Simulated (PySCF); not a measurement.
# One shape, several levels: doublet AlI+

Wanted: a comparison of 6 runs (U-revPBE/def2-TZVPPD, UBLYP/def2-TZVPPD, UM06-2X/def2-TZVPPD, UM06-L/def2-TZVPPD, USVWN5/def2-TZVPPD, UTPSS/def2-TZVPPD) of doublet AlI+. Input form: a Python script.

Program for the calculation: PySCF 2.14.0.

1 further run of the same task is left out (set aside as unsound or not needed).

## 1. Starting point

AlI+ has 2 atoms, charge +1, and is taken as a doublet. SMILES of the parent species: `[Al][I]`. The bond length is the one measured for the parent species. That shape belongs to the parent species and isn't relaxed for this state.

Bond lengths: Al1–I2 2.537 Å.

## 2. A single-point energy at U-revPBE/def2-TZVPPD (core potential) (run 1)

input.py reads:

```python
from pyscf import gto, dft

mol = gto.Mole()
mol.atom = '''
Al   0.000000   0.000000   0.000000
I    0.000000   0.000000   2.537102
'''
mol.spin = 1
mol.ecp = {'I': 'def2-svp'}
mol.max_memory = 1860
mol.basis = 'def2-tzvppd'
mol.verbose = 3
mol.charge = 1
mol.build()

myscf = dft.UKS(mol)
myscf.xc = 'revpbe'
myscf.grids.level = 5
myscf.conv_tol = 1e-10
myscf.kernel()
if not myscf.converged:
    myscf = myscf.newton().run(myscf.mo_coeff, myscf.mo_occ)

energy = myscf.e_tot
print(f'total energy: {energy:.8f} hartree')
```

Command:

```console
$ OMP_NUM_THREADS=1 python input.py
```

Log:

```text
WARN: HOMO -0.587509212491406 >= LUMO -0.5875092124914

WARN: HOMO -0.41576587693639 >= LUMO -0.415765876936332

converged SCF energy = -539.862146463529  <S^2> = 0.75493909  2S+1 = 2.004933
total energy: -539.86214646 hartree
```

Wall time 20 s (1 thread of Arm Neoverse V1, shared host); peak memory 0.54 GiB.

## 3. The energy at UBLYP/def2-TZVPPD (core potential) (run 2)

mol.xyz reads:

```xyz
2

Al     0.000000     0.000000     0.000000
I      0.000000     0.000000     2.537102
```

job.py reads:

```python
from pyscf import gto, dft

mol = gto.M(
    atom='mol.xyz',
    max_memory=1860,
    ecp={'I': 'def2-svp'},
    spin=1,
    verbose=3,
    charge=1,
    basis='def2-tzvppd',
)

myscf = dft.UKS(mol, xc='blyp')
myscf.grids.level = 5
myscf.conv_tol = 1e-10
myscf.kernel()
if not myscf.converged:
    myscf = myscf.newton().run(myscf.mo_coeff, myscf.mo_occ)

e_final = myscf.e_tot
print('E(%s) = %.9f' % ('BLYP', e_final))
```

Command:

```console
$ OMP_NUM_THREADS=1 python job.py
```

Log:

```text
WARN: HOMO -0.580913415741038 >= LUMO -0.580913415741043

WARN: HOMO -0.410091009919041 >= LUMO -0.410091009919009

converged SCF energy = -539.828685084388  <S^2> = 0.75308077  2S+1 = 2.0030784
E(BLYP) = -539.828685084
```

Wall time 20 s (1 thread of Arm Neoverse V1, shared host); peak memory 0.54 GiB.

Runs 3 to 4 aren't shown in full; the table further down has their settings and results.

## 4. A single-point energy at USVWN5/def2-TZVPPD (core potential) (run 5)

job.py reads:

```python
from pyscf import gto, dft

molecule = gto.Mole()
molecule.atom = 'Al 0.000000 0.000000 0.000000; I 0.000000 0.000000 2.537102'
molecule.ecp = {'I': 'def2-svp'}
molecule.spin = 1
molecule.charge = 1
molecule.verbose = 3
molecule.max_memory = 1860
molecule.basis = 'def2-tzvppd'
molecule.build()

calc0 = dft.UKS(molecule, xc='svwn')
calc0.grids.level = 5
calc0.conv_tol = 1e-10
calc0.kernel()
if not calc0.converged:
    calc0 = calc0.newton().run(calc0.mo_coeff, calc0.mo_occ)

etot = calc0.e_tot
print(f'total energy: {etot:.8f} hartree')
```

Command:

```console
$ OMP_NUM_THREADS=1 python job.py
```

Log:

```text
WARN: HOMO -0.420535607363775 >= LUMO -0.420535607363666

converged SCF energy = -538.411819666717  <S^2> = 0.75226472  2S+1 = 2.0022634
total energy: -538.41181967 hartree
```

Run time: 14 s. Hardware: 1 thread of Arm Neoverse V1, shared host; peak memory 0.37 GiB.

## 5. The energy at UTPSS/def2-TZVPPD (core potential) (run 6)

run.py reads:

```python
from pyscf import gto, dft

mol = gto.M(
    atom='''
Al     0.000000     0.000000     0.000000
I      0.000000     0.000000     4.794428
''',
    verbose=3,
    basis='def2-tzvppd',
    max_memory=1860,
    charge=1,
    ecp={'I': 'def2-svp'},
    spin=1,
    unit='bohr',
)

mf = dft.UKS(mol)
mf.xc = 'tpss'
mf.grids.level = 5
mf.conv_tol = 1e-10
mf.kernel()
if not mf.converged:
    mf = mf.newton().run(mf.mo_coeff, mf.mo_occ)

e_tot = mf.e_tot
print(f'total energy: {e_tot:.8f} hartree')
```

Command:

```console
$ OMP_NUM_THREADS=1 python run.py
```

Log:

```text
WARN: HOMO -0.587386346504453 >= LUMO -0.587386346504458

WARN: HOMO -0.421261330177253 >= LUMO -0.421261330177162

converged SCF energy = -539.77610569799  <S^2> = 0.75550428  2S+1 = 2.0054967
total energy: -539.77610570 hartree
```

It took 47 s on 1 thread of Arm Neoverse V1, shared host; peak memory 0.6 GiB.

## 6. All runs side by side

| run | level | energy (Eh) | HOMO energy (eV) | LUMO energy (eV) | ⟨S²⟩ | wall time |
| --- | --- | --- | --- | --- | --- | --- |
| 1 | U-revPBE/def2-TZVPPD (core potential) | -539.862146 | -12.28 | -11.33 | 0.755 | 20 s |
| 2 | UBLYP/def2-TZVPPD (core potential) | -539.828685 | -12.14 | -11.46 | 0.753 | 20 s |
| 3 | UM06-2X/def2-TZVPPD (core potential) | -539.774350 | -14.44 | -10.00 | 0.762 | 52 s |
| 4 | UM06-L/def2-TZVPPD (core potential) | -540.028109 | -12.21 | -11.31 | 0.755 | 46 s |
| 5 | USVWN5/def2-TZVPPD (core potential) | -538.411820 | -12.47 | -11.75 | 0.752 | 14 s |
| 6 | UTPSS/def2-TZVPPD (core potential) | -539.776106 | -12.40 | -11.34 | 0.756 | 47 s |

## 7. Results

| quantity | value |
| --- | --- |
| run 6: total energy | -539.77611 Eh |
| run 6: HOMO energy (highest over α and β) | -12.40 eV |
| run 6: LUMO energy (lowest over α and β) | -11.34 eV |
| run 6: ⟨S²⟩ | 0.756 |

What this shows: Totals of different functionals can't be ranked against each other. All runs together took 3.3 min, the longest 52 s.
